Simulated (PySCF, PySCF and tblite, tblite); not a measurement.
# C5H7BN−: a path driven as rotation about a bond, and NMR exchange, part 2 of 2

PySCF and tblite. Atoms count from 0. Earlier steps stand in the parts before.

## 11. Kinetics and line shapes

What the job is given:

```
{"job": {"smiles": "Nc1[bH-]cccc1", "charge": -1, "mult": 1, "motion": "rotation", "what": "aryl amine", "atoms": [1, 0], "drives": [{"terms": [["t", [2, 1, 0, 7], 0.25], ["t", [2, 1, 0, 8], 0.25], ["t", [6, 1, 0, 7], 0.25], ["t", [6, 1, 0, 8], 0.25]], "by": 180, "n": 12}], "flip": [1, 0], "study": "path", "level": {"kind": "nmr", "xc": "PBE0", "basis": "pcSseg-1"}, "fields": [500, 600, 800], "first": 0, "seed": 14, "refine": {"xc": "PBE0", "basis": "def2-SVP"}, "kind": "path"}, "charge": -1, "multiplicity": 1}
N     -0.860418    -2.431043    -1.453632
C     -0.614976    -1.066589    -1.864299
B      0.615998    -0.651135    -2.632676
C      0.657138     0.794621    -3.010540
C     -0.377967     1.646435    -2.659347
C     -1.477472     1.199131    -1.944028
C     -1.582669    -0.134472    -1.551805
H     -1.387064    -2.473230    -0.582893
H      0.020802    -2.919525    -1.335663
H      1.499660    -1.428353    -2.890194
H      1.485526     1.254570    -3.563839
H     -0.345265     2.706133    -2.935687
H     -2.270273     1.896922    -1.673858
H     -2.463863    -0.435309    -0.973368
```

Standard output:

```text
stationary points (kcal/mol above the start)
  n  kind          group   xTB      DFT    lowest mode
  0  minimum      C1       0.00     0.00     196.4
  1  saddle       Cs       4.63     5.71    -253.2
  2  saddle       Cs       3.20     2.75    -216.1
  3  minimum      C1       0.00     0.00     196.5

GFN2-xTB energies: T/K, barrier G, reaction G (kcal/mol), k forward, k back (1/s)
 150.00     3.05     0.00   1.15e+08   1.15e+08
 200.00     3.10     0.00   1.79e+09    1.8e+09
 250.00     3.16     0.00   9.62e+09   9.64e+09
 298.15     3.24     0.00    2.9e+10    2.9e+10
 350.00     3.35     0.00   6.85e+10   6.86e+10
 400.00     3.46     0.00   1.28e+11   1.28e+11
 500.00     3.73     0.00   3.11e+11   3.12e+11

PBE0-D3(BJ)/def2-SVP energies: T/K, barrier G, reaction G (kcal/mol), k forward, k back (1/s)
 150.00     3.07     0.00   1.06e+08   1.06e+08
 200.00     3.11     0.00   1.65e+09   1.65e+09
 250.00     3.18     0.00   8.66e+09   8.67e+09
 298.15     3.26     0.00   2.54e+10   2.55e+10
 350.00     3.36     0.00   5.85e+10   5.86e+10
 400.00     3.48     0.00   1.07e+11   1.07e+11
 500.00     3.74     0.00   2.51e+11   2.52e+11

PBE0/pcSseg-1 + D3(BJ) energies: T/K, barrier G, reaction G (kcal/mol), k forward, k back (1/s)
 150.00     2.60     0.00   5.09e+08   5.09e+08
 200.00     2.65     0.00   5.34e+09   5.35e+09
 250.00     2.71     0.00   2.22e+10   2.22e+10
 298.15     2.79     0.00    5.6e+10   5.61e+10
 350.00     2.90     0.00   1.15e+11   1.15e+11
 400.00     3.01     0.00   1.94e+11   1.94e+11
 500.00     3.28     0.00   4.07e+11   4.08e+11
```

Hardware: 1 thread of Intel Xeon Platinum 8259CL at 2.50GHz, shared host.

Barriers by level (kcal/mol; entropies in cal/(mol K)). Zero-point and thermal terms come from xTB in every row. ΔG‡ leaves symmetry out; the rate counts one path and all 2 saddles; effective ΔG‡, where given, is the barrier that would give that rate by Eyring's equation alone:

```tsv
level	ΔE‡	with zero-point	ΔH‡	ΔS‡	ΔG‡ (298 K)	ΔE of reaction	k at 298 K (1/s)	effective ΔG‡
GFN2-xTB	3.20	3.01	2.69	-1.9	3.24	0.00	2.9e+10	3.18
PBE0-D3(BJ)/def2-SVP	3.22	3.03	2.70	-1.9	3.26	0.00	2.5e+10	3.26
PBE0/pcSseg-1 + D3(BJ)	2.75	2.57	2.24	-1.9	2.79	0.00	5.6e+10	2.79
```

Sites that the driver pairs across this motion, and where their lines would merge (no couplings; faster rotations or exchange between molecules can average them sooner):

```tsv
nucleus	sites: shielding (ppm)	proton frequency (MHz)	spread (Hz)	coalescence (K)	lines at 298 K
1H	H7: 29.56; H8: 28.76	500	401	61	1
1H	H7: 29.56; H8: 28.76	600	481	62	1
1H	H7: 29.56; H8: 28.76	800	642	63	1
```

## 12. Shieldings, start: PBE0/STO-3G

What the job is given:

```
{"job": {"kind": "nmr", "xc": "PBE0", "basis": "STO-3G", "pop": false}, "charge": -1, "multiplicity": 1}
N     -0.857158    -2.432883    -1.445975
C     -0.631488    -1.085275    -1.850249
B      0.609177    -0.652837    -2.625406
C      0.667535     0.798673    -3.012465
C     -0.378246     1.667654    -2.658816
C     -1.490385     1.218508    -1.944146
C     -1.604994    -0.129131    -1.554203
H     -1.318781    -2.491000    -0.539656
H      0.027196    -2.929095    -1.384550
H      1.500724    -1.469439    -2.884570
H      1.508925     1.243317    -3.566011
H     -0.338883     2.732753    -2.935602
H     -2.289362     1.920672    -1.676823
H     -2.505103    -0.433761    -0.993358
```

Standard output:

```text
coarse grid: 11920 points
cycle   1  E = -270.5211658445  dE =  1.170e+00  |g| = 4.313e-01  |ddm| = 5.172e+00
cycle   2  E = -270.5556311472  dE = -3.447e-02  |g| = 3.192e-01  |ddm| = 1.132e+00
cycle   3  E = -270.5881775063  dE = -3.255e-02  |g| = 1.097e-01  |ddm| = 5.706e-01
cycle   4  E = -270.5923848448  dE = -4.207e-03  |g| = 1.417e-02  |ddm| = 1.709e-01
cycle   5  E = -270.5924426001  dE = -5.776e-05  |g| = 6.341e-03  |ddm| = 2.641e-02
cycle   6  E = -270.5924553555  dE = -1.276e-05  |g| = 9.122e-04  |ddm| = 9.062e-03
cycle   7  E = -270.5924555864  dE = -2.309e-07  |g| = 3.234e-04  |ddm| = 1.520e-03
final grid: 115848 points
cycle   8  E = -270.5713480293  dE = -9.897e-06  |g| = 2.884e-03  |ddm| = 1.325e-02
cycle   9  E = -270.5713494606  dE = -1.431e-06  |g| = 2.161e-03  |ddm| = 7.332e-03
cycle  10  E = -270.5713509277  dE = -1.467e-06  |g| = 4.592e-04  |ddm| = 3.323e-03
cycle  11  E = -270.5713509966  dE = -6.886e-08  |g| = 8.471e-05  |ddm| = 7.271e-04
cycle  12  E = -270.5713509991  dE = -2.473e-09  |g| = 2.824e-05  |ddm| = 1.611e-04
cycle  13  E = -270.5713509993  dE = -2.799e-10  |g| = 6.762e-06  |ddm| = 4.798e-05
converged SCF energy = -270.5713509993

GIAO shielding tensors (ppm)
atom      isotropic    diamagn.    paramagn.     s11        s22        s33       span
  0 N      257.645     310.257     -52.612    232.890    250.391    289.652     56.762
  1 C      109.341     256.611    -147.271     28.844     97.373    201.804    172.960
  2 B       99.078     202.993    -103.914     52.066     87.903    157.265    105.199
  3 C      123.368     254.723    -131.356     24.992    119.221    225.891    200.899
  4 C      129.694     254.560    -124.867     50.393    125.061    213.626    163.233
  5 C      141.233     255.816    -114.582     71.434    140.175    212.090    140.656
  6 C      136.184     256.809    -120.625     65.473    134.264    208.815    143.343
  7 H       31.712      33.577      -1.865     23.826     30.708     40.603     16.776
  8 H       31.237      32.667      -1.430     22.946     30.602     40.163     17.216
  9 H       29.218      33.348      -4.130     27.139     28.893     31.623      4.484
 10 H       27.454      30.797      -3.343     24.906     27.824     29.632      4.725
 11 H       27.542      30.819      -3.277     24.175     28.674     29.777      5.601
 12 H       28.103      32.874      -4.771     24.047     29.275     30.988      6.941
 13 H       28.007      34.753      -6.746     23.773     29.384     30.864      7.091
```

Run time: 4.5 s. Hardware: 1 thread of Intel Xeon Platinum 8259CL at 2.50GHz, shared host; peak memory 0.43 GiB.

Key values: HOMO 3.36 eV, LUMO 9.96 eV.

The input is unsound on purpose (minimal basis), so these values are not to be used.

## 13. Single-point energy: PBE0/STO-3G

What the job is given:

```
{"job": {"kind": "sp", "xc": "PBE0", "basis": "STO-3G", "pop": false}, "charge": -1, "multiplicity": 1}
N     -0.130449    -2.313813     0.742024
C      0.038211    -0.947323     0.240795
B      1.169412    -0.490990    -0.664100
C      1.145678     0.967404    -1.059003
C      0.121006     1.796974    -0.589777
C     -0.899205     1.321710     0.244406
C     -0.927126    -0.024623     0.643198
H      0.743011    -2.571509     1.204949
H     -0.132567    -2.931681    -0.071564
H      2.044083    -1.278150    -1.042287
H      1.899570     1.438091    -1.709006
H      0.095108     2.861681    -0.872225
H     -1.683959     2.005060     0.590298
H     -1.736564    -0.378794     1.298612
```

Standard output:

```text
coarse grid: 11920 points
cycle   1  E = -270.5174028382  dE =  1.126e+00  |g| = 4.249e-01  |ddm| = 5.161e+00
cycle   2  E = -270.5523309010  dE = -3.493e-02  |g| = 3.111e-01  |ddm| = 1.102e+00
cycle   3  E = -270.5829113952  dE = -3.058e-02  |g| = 1.034e-01  |ddm| = 5.346e-01
cycle   4  E = -270.5864946616  dE = -3.583e-03  |g| = 1.547e-02  |ddm| = 1.571e-01
cycle   5  E = -270.5865673305  dE = -7.267e-05  |g| = 5.755e-03  |ddm| = 2.738e-02
cycle   6  E = -270.5865782825  dE = -1.095e-05  |g| = 1.128e-03  |ddm| = 8.847e-03
cycle   7  E = -270.5865786640  dE = -3.816e-07  |g| = 2.609e-04  |ddm| = 1.754e-03
final grid: 115848 points
cycle   8  E = -270.5658195382  dE = -1.069e-05  |g| = 2.669e-03  |ddm| = 1.335e-02
cycle   9  E = -270.5658209715  dE = -1.433e-06  |g| = 1.888e-03  |ddm| = 6.834e-03
cycle  10  E = -270.5658221287  dE = -1.157e-06  |g| = 3.507e-04  |ddm| = 2.854e-03
cycle  11  E = -270.5658221669  dE = -3.826e-08  |g| = 7.757e-05  |ddm| = 5.402e-04
cycle  12  E = -270.5658221687  dE = -1.779e-09  |g| = 3.279e-05  |ddm| = 1.496e-04
cycle  13  E = -270.5658221691  dE = -3.920e-10  |g| = 6.291e-06  |ddm| = 5.401e-05
converged SCF energy = -270.5658221691
```

Run time: 2.5 s. Hardware: 1 thread of Intel Xeon Platinum 8259CL at 2.50GHz, shared host; peak memory 0.43 GiB.

Key values: HOMO 2.72 eV, LUMO 9.62 eV.

The input is unsound on purpose (minimal basis), so these values are not to be used.

**Single-point energy, saddle of leg 1: PBE0/STO-3G**

What the job is given:

```
{"job": {"kind": "sp", "xc": "PBE0", "basis": "STO-3G", "pop": false}, "charge": -1, "multiplicity": 1}
N     -0.093501    -2.327830     0.719980
C      0.037488    -0.950822     0.242041
B      1.169907    -0.498445    -0.662230
C      1.139786     0.965990    -1.054341
C      0.120577     1.800543    -0.590369
C     -0.902259     1.327732     0.244604
C     -0.925918    -0.017077     0.639840
H     -1.018655    -2.673109     0.453694
H     -0.131026    -2.310476     1.741820
H      2.045399    -1.271237    -1.045011
H      1.895767     1.432851    -1.704602
H      0.097137     2.864835    -0.874282
H     -1.687668     2.009939     0.591129
H     -1.747034    -0.352894     1.297727
```

Standard output:

```text
coarse grid: 11920 points
cycle   1  E = -270.5034710600  dE =  1.133e+00  |g| = 4.520e-01  |ddm| = 5.161e+00
cycle   2  E = -270.5321086293  dE = -2.864e-02  |g| = 3.702e-01  |ddm| = 1.211e+00
cycle   3  E = -270.5761793966  dE = -4.407e-02  |g| = 1.245e-01  |ddm| = 6.537e-01
cycle   4  E = -270.5816158125  dE = -5.436e-03  |g| = 1.417e-02  |ddm| = 1.882e-01
cycle   5  E = -270.5816750168  dE = -5.920e-05  |g| = 5.106e-03  |ddm| = 2.380e-02
cycle   6  E = -270.5816829621  dE = -7.945e-06  |g| = 8.374e-04  |ddm| = 7.325e-03
final grid: 115848 points
cycle   7  E = -270.5611198033  dE = -1.073e-05  |g| = 2.664e-03  |ddm| = 1.354e-02
cycle   8  E = -270.5611210980  dE = -1.295e-06  |g| = 2.021e-03  |ddm| = 6.976e-03
cycle   9  E = -270.5611223692  dE = -1.271e-06  |g| = 5.057e-04  |ddm| = 3.082e-03
cycle  10  E = -270.5611224506  dE = -8.131e-08  |g| = 7.523e-05  |ddm| = 7.323e-04
cycle  11  E = -270.5611224521  dE = -1.590e-09  |g| = 3.932e-05  |ddm| = 1.515e-04
cycle  12  E = -270.5611224526  dE = -5.001e-10  |g| = 7.628e-06  |ddm| = 5.916e-05
converged SCF energy = -270.5611224526
```

Wall time 2.3 s (1 thread of Intel Xeon Platinum 8259CL at 2.50GHz, shared host); peak memory 0.43 GiB.

This run: HOMO 2.71 eV, LUMO 9.51 eV.

The input is unsound on purpose (minimal basis), so these values are not to be used.

## 14. Second level: PBE0/STO-3G + D3(BJ)

What the job is given:

```
{"job": {"smiles": "Nc1[bH-]cccc1", "charge": -1, "mult": 1, "motion": "rotation", "what": "aryl amine", "atoms": [1, 0], "drives": [{"terms": [["t", [2, 1, 0, 7], 0.25], ["t", [2, 1, 0, 8], 0.25], ["t", [6, 1, 0, 7], 0.25], ["t", [6, 1, 0, 8], 0.25]], "by": 180, "n": 12}], "flip": [1, 0], "study": "path", "level": {"kind": "nmr", "xc": "PBE0", "basis": "STO-3G", "bad": "minimal basis"}, "fields": [500, 600, 800], "first": 0, "seed": 14, "refine": {"xc": "PBE0", "basis": "def2-SVP"}, "kind": "pathvar"}, "charge": -1, "multiplicity": 1}
N     -0.860418    -2.431043    -1.453632
C     -0.614976    -1.066589    -1.864299
B      0.615998    -0.651135    -2.632676
C      0.657138     0.794621    -3.010540
C     -0.377967     1.646435    -2.659347
C     -1.477472     1.199131    -1.944028
C     -1.582669    -0.134472    -1.551805
H     -1.387064    -2.473230    -0.582893
H      0.020802    -2.919525    -1.335663
H      1.499660    -1.428353    -2.890194
H      1.485526     1.254570    -3.563839
H     -0.345265     2.706133    -2.935687
H     -2.270273     1.896922    -1.673858
H     -2.463863    -0.435309    -0.973368
```

Standard output:

```text
stationary points (kcal/mol above the start)
  n  kind          group   xTB      DFT    lowest mode
  0  minimum      C1       0.00     0.00     196.4
  1  saddle       Cs       4.63     6.42    -253.2
  2  saddle       Cs       3.20     3.47    -216.1
  3  minimum      C1       0.00     0.00     196.5

GFN2-xTB energies: T/K, barrier G, reaction G (kcal/mol), k forward, k back (1/s)
 150.00     3.05     0.00   1.15e+08   1.15e+08
 200.00     3.10     0.00   1.79e+09    1.8e+09
 250.00     3.16     0.00   9.62e+09   9.64e+09
 298.15     3.24     0.00    2.9e+10    2.9e+10
 350.00     3.35     0.00   6.85e+10   6.86e+10
 400.00     3.46     0.00   1.28e+11   1.28e+11
 500.00     3.73     0.00   3.11e+11   3.12e+11

PBE0-D3(BJ)/def2-SVP energies: T/K, barrier G, reaction G (kcal/mol), k forward, k back (1/s)
 150.00     3.07     0.00   1.06e+08   1.06e+08
 200.00     3.11     0.00   1.65e+09   1.65e+09
 250.00     3.18     0.00   8.66e+09   8.67e+09
 298.15     3.26     0.00   2.54e+10   2.55e+10
 350.00     3.36     0.00   5.85e+10   5.86e+10
 400.00     3.48     0.00   1.07e+11   1.07e+11
 500.00     3.74     0.00   2.51e+11   2.52e+11

PBE0/pcSseg-1 + D3(BJ) energies: T/K, barrier G, reaction G (kcal/mol), k forward, k back (1/s)
 150.00     2.60     0.00   5.09e+08   5.09e+08
 200.00     2.65     0.00   5.34e+09   5.35e+09
 250.00     2.71     0.00   2.22e+10   2.22e+10
 298.15     2.79     0.00    5.6e+10   5.61e+10
 350.00     2.90     0.00   1.15e+11   1.15e+11
 400.00     3.01     0.00   1.94e+11   1.94e+11
 500.00     3.28     0.00   4.07e+11   4.08e+11

PBE0/STO-3G + D3(BJ) energies: T/K, barrier G, reaction G (kcal/mol), k forward, k back (1/s)
 150.00     3.32     0.00   4.51e+07   4.51e+07
 200.00     3.37     0.00   8.67e+08   8.68e+08
 250.00     3.44     0.00   5.18e+09   5.19e+09
 298.15     3.52     0.00   1.66e+10   1.66e+10
 350.00     3.62     0.00   4.07e+10   4.08e+10
 400.00     3.74     0.00   7.81e+10   7.82e+10
 500.00     4.00     0.00   1.97e+11   1.97e+11
```

Hardware: 1 thread of Intel Xeon Platinum 8259CL at 2.50GHz, shared host.

This level is unsound on purpose: minimal basis. Its values are not to be used.

Barriers by level (kcal/mol; entropies in cal/(mol K)). Zero-point and thermal terms come from xTB in every row. ΔG‡ leaves symmetry out; the rate counts one path and all 2 saddles; effective ΔG‡, where given, is the barrier that would give that rate by Eyring's equation alone:

```tsv
level	ΔE‡	with zero-point	ΔH‡	ΔS‡	ΔG‡ (298 K)	ΔE of reaction	k at 298 K (1/s)	effective ΔG‡
GFN2-xTB	3.20	3.01	2.69	-1.9	3.24	0.00	2.9e+10	3.18
PBE0-D3(BJ)/def2-SVP	3.22	3.03	2.70	-1.9	3.26	0.00	2.5e+10	3.26
PBE0/pcSseg-1 + D3(BJ)	2.75	2.57	2.24	-1.9	2.79	0.00	5.6e+10	2.79
PBE0/STO-3G + D3(BJ)	3.47	3.29	2.96	-1.9	3.52	0.00	1.7e+10	3.51
```

## 15. What came out

The summary covers parts 1 to 2.

| quantity | value |
| --- | --- |
| barrier (PBE0/pcSseg-1 + D3(BJ)) | ΔE‡ 2.8, ΔG‡(298 K) 2.8 kcal/mol |
| barrier (GFN2-xTB) | ΔE‡ 3.2 kcal/mol |
| rate at 298 K | 5.6e+10 s⁻¹ |
| end of the path | the start, renumbered or mirrored |
| coalescence of 1H H7 | 63 K at 800 MHz |

DFT puts the top 2.8 kcal/mol above the start (xTB: 3.2); the rate from the DFT barrier is 5.6e+10 s⁻¹ at 298 K. An error of 1.4 kcal/mol changes that rate tenfold. The 1H lines of H7 and its partners, 642 Hz apart at 800 MHz, merge at 63 K, so by this path alone the exchange at 298 K is fast for them; other paths were not followed.
